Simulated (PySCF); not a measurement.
# One shape, several levels: CSeS (carbo selenide)

We compute a comparison of 6 runs (HF/STO-3G, HF/def2-SVP, B3LYP/6-31G*, CAM-B3LYP/def2-TZVP, CCSD/6-311G**) of CSeS (carbo selenide). Input form: a Python script.

The results are computed with PySCF 2.14.0.

## 1. Starting point

CSeS: 3 atoms, total charge 0, spin state singlet. As SMILES, `S=C=[Se]`. The shape is that of a PBE0-D4/def2-TZVP optimisation.

Bond lengths: S1–C2 1.545 Å, C2–Se3 1.692 Å. Angles: S1–C2–Se3 180.0°.

## 2. Energy and forces at HF/STO-3G (run 1)

The input, run.py:

```python
# S=C=[Se]
from pyscf import gto

molecule = gto.M(
    atom='''
S        1.140390      -0.992250       0.505660
C        0.035180      -0.030610       0.015600
Se      -1.175570       1.022860      -0.521270
''',
    max_memory=1860,
    basis='sto-3g',
    charge=0,
    verbose=4,
)

mf = molecule.RHF()
mf.conv_tol = 1e-10
mf.kernel()
if not mf.converged:
    mf = mf.newton().run(mf.mo_coeff, mf.mo_occ)

etot = mf.e_tot
print('Final energy', etot)
grad = mf.nuc_grad_method().kernel()
dip = mf.dip_moment()
pop, q = mf.mulliken_pop()
```

On the command line:

```console
$ OMP_NUM_THREADS=1 python run.py
```

The program printed:

```text
PySCF version 2.14.0

[... 57 lines left out ...]
converged SCF energy = -2804.10689595018
Final energy -2804.1068959501804
[... 9 lines left out ...]
Dipole moment(X, Y, Z, Debye):  1.07998, -0.93969,  0.47889
[... 36 lines left out ...]
charge of    2Se =      0.02619
```

Wall time 3.6 s (1 thread of Intel Xeon at 2.50GHz (Skylake/Cascade Lake), shared host); peak memory 0.12 GiB.

## 3. Energy and forces at HF/def2-SVP (run 2)

The input, input.py:

```python
from pyscf import gto, scf

mol = gto.M(
    atom='''
S      1.140390    -0.992250     0.505660
C      0.035180    -0.030610     0.015600
Se    -1.175570     1.022860    -0.521270
''',
    verbose=4,
    basis='def2-svp',
    max_memory=1860,
)

hf = scf.RHF(mol)
hf.conv_tol = 1e-10
hf.kernel()
if not hf.converged:
    hf = hf.newton().run(hf.mo_coeff, hf.mo_occ)

e_tot = hf.e_tot
print(f'total energy: {e_tot:.8f} hartree')
grad = hf.nuc_grad_method().kernel()
hf.analyze()
```

On the command line:

```console
$ OMP_NUM_THREADS=1 python input.py
```

The program printed:

```text
PySCF version 2.14.0

[... 75 lines left out ...]
Two-electron Coulomb Energy =         1408.441263298221656
[... 14 lines left out ...]
MO #12  energy= -6.68491127578389  occ= 2
[... 12 lines left out ...]
MO #25  energy= -0.510398601981815 occ= 2
[... 12 lines left out ...]
MO #38  energy= 0.664553369728858  occ= 0
[... 12 lines left out ...]
MO #51  energy= 1.10270420921625   occ= 0
[... 12 lines left out ...]
MO #64  energy= 3.85718053518053   occ= 0
[... 70 lines left out ...]
Dipole moment(X, Y, Z, Debye):  0.14234, -0.12385,  0.06311
```

It took 5.7 s on 1 thread of Intel Xeon at 2.50GHz (Skylake/Cascade Lake), shared host; peak memory 0.14 GiB.

Runs 3 to 5 aren't shown in full; the table further down has their settings and results.

## 4. A single-point energy at CCSD/6-311G(d,p) (run 6)

The input, input.py:

```python
from pyscf import gto, cc

mol = gto.Mole()
mol.atom = [
    ('S', (1.140390, -0.992250, 0.505660)),
    ('C', (0.035180, -0.030610, 0.015600)),
    ('Se', (-1.175570, 1.022860, -0.521270)),
]
mol.charge = 0
mol.verbose = 4
mol.max_memory = 1860
mol.spin = 0
mol.basis = '6-311g**'
mol.build()

mf = mol.RHF()
mf.conv_tol = 1e-10
mf.kernel()
if not mf.converged:
    mf = mf.newton().run(mf.mo_coeff, mf.mo_occ)

mycc = cc.CCSD(mf, frozen=15)
mycc.kernel()
etot = mycc.e_tot
print(f'total energy: {etot:.8f} hartree')
mf.analyze()
```

On the command line:

```console
$ OMP_NUM_THREADS=1 python input.py
```

The program printed:

```text
PySCF version 2.14.0

[... 101 lines left out ...]
MO #3   energy= -60.6641251219311  occ= 2
[... 16 lines left out ...]
MO #20  energy= -2.63908667743921  occ= 2
[... 16 lines left out ...]
MO #37  energy= 0.393694452794994  occ= 0
[... 16 lines left out ...]
MO #54  energy= 1.44389414697832   occ= 0
[... 16 lines left out ...]
MO #71  energy= 3.51294920925768   occ= 0
[... 16 lines left out ...]
MO #88  energy= 967.758499843346   occ= 0
[... 94 lines left out ...]
Dipole moment(X, Y, Z, Debye):  0.14348, -0.12484,  0.06362
```

Wall time 21 s (1 thread of Intel Xeon at 2.50GHz (Skylake/Cascade Lake), shared host); peak memory 0.39 GiB.

## 5. All runs side by side

| run | level | integration grid | Cartesian functions | energy (Eh) | dipole moment (D) of the reference | HOMO energy (eV) | LUMO energy (eV) | wall time |
| --- | --- | --- | --- | --- | --- | --- | --- | --- |
| 1 | HF/STO-3G | – | no | -2804.106896 | 1.51 | -6.58 | 5.65 | 3.6 s |
| 2 | HF/def2-SVP | – | no | -2834.766397 | 0.20 | -9.59 | 1.36 | 5.7 s |
| 3 | B3LYP/6-31G* (spherical functions) | 5 | no | -2837.574538 | 0.04 | -7.22 | -2.11 | 27 s |
| 4 | B3LYP/6-31G* (Cartesian functions) | 5 | yes | -2837.585737 | 0.04 | -7.22 | -2.11 | 27 s |
| 5 | CAM-B3LYP/def2-TZVP | 5 | no | -2837.976240 | 0.10 | -8.61 | -1.07 | 2.5 min |
| 6 | CCSD/6-311G** | – | no | -2835.719911 | 0.20 | -9.67 | 1.13 | 21 s |

## 6. Summary of results

| quantity | value |
| --- | --- |
| run 6: total energy | -2835.71991 Eh |
| run 6: dipole moment (Hartree–Fock density) | 0.20 D |
| run 6: HOMO energy (Hartree–Fock orbitals) | -9.67 eV |
| run 6: LUMO energy (Hartree–Fock orbitals) | 1.13 eV |
| run 6: HOMO–LUMO gap (Hartree–Fock orbitals) | 10.79 eV |
| run 6: correlation energy (15 core orbitals frozen) | -531.4 mEh |
| run 6: T1 diagnostic | 0.018 |

What this shows: Over runs 1, 2, 3, 4, 5 the dipole moment (its size) runs from 0.04 D (B3LYP/6-31G*) to 1.51 D (HF/STO-3G). The two ends differ in method and basis. The two dipoles point in opposite directions. Over runs 1, 2, 3, 4, 5 the HOMO–LUMO gap runs from 5.11 eV (B3LYP/6-31G*) to 12.23 eV (HF/STO-3G). Totals of different functionals can't be ranked against each other. In run 1 the basis is minimal, so the values are rough. All runs together took 3.9 min, the longest 2.5 min.
